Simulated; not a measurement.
A run of the program:

input.yaml

```yaml
crystal:
  lattice:
    - [5.29285, -0.00032, -0.02518]
    - [-0.0419, 5.33569, 0.0234]
    - [-0.4762, -0.07999, 7.89609]
  atoms:
    - { symbol: Ta, position: [0.52261, 0.46364, 0.51843] }
    - { symbol: Ta, position: [0.55532, 0.53163, 0.98083] }
    - { symbol: Ta, position: [0.02338, 0.98832, 0.50961] }
    - { symbol: Ta, position: [0.04916, 0.02484, 0.01689] }
    - { symbol: Ni, position: [0.06538, 0.57998, 0.26898], spin: 1.0 }
    - { symbol: O, position: [0.96711, 0.93834, 0.23892] }
    - { symbol: O, position: [0.21005, 0.28324, 0.4299] }
    - { symbol: O, position: [0.27287, 0.71995, 0.06145] }
    - { symbol: O, position: [0.33888, 0.2382, 0.03682] }
    - { symbol: O, position: [0.30665, 0.75341, 0.45874] }
    - { symbol: O, position: [0.50103, 0.44858, 0.74991] }
    - { symbol: O, position: [0.70564, 0.16332, 0.48732] }
    - { symbol: O, position: [0.73302, 0.83358, 0.9406] }
    - { symbol: O, position: [0.85284, 0.36497, 0.07896] }
    - { symbol: O, position: [0.81889, 0.65561, 0.47584] }
    - { symbol: O, position: [0.07718, 0.01239, 0.7468] }
hamiltonian:
  xc: lda
  pseudopotentials: { kind: paw }
magnetization:
  spin_polarized: true
kpoints:
  mp_grid: { grid: [5, 5, 4] }
  band_path:
    path:
      - [[0.0, 0.5, 0.0], [0.0, 0.0, 0.0], [0.0, 0.0, -0.5]]
      - [[0.0, 0.5, -0.5], [0.0, 0.0, 0.0], [-0.5, 0.0, 0.5]]
      - [[-0.5, 0.5, 0.5], [0.0, 0.0, 0.0], [-0.5, 0.0, 0.0]]
      - [[-0.5, 0.5, 0.0], [0.0, 0.0, 0.0]]
    npoints: 10
scf:
  occupations: { method: fermi_dirac, width: 0.05 }
  n_extra_bands: 40
output:
  forces: true
  stress: true
  eigenvalues: true
  fatbands: false
```

Potentials or basis: built-in PAW.

The run is started by

```bash
$ dft run input.yaml --threads 8 --pin off --max-ram 20480MiB --backend cpu --events-out ev --progress --plain --runs-dir out
```

Hardware: 8 threads of Arm Neoverse V1, on a shared host.

Problem. Estimate the wall time of this run.

Solution. Wall time 120 s on 8 threads of Arm Neoverse V1, with other jobs on the host, peak memory 2.6 GiB. Counts: scf iterations 15, plane waves 4345, k points 51, bands 108.
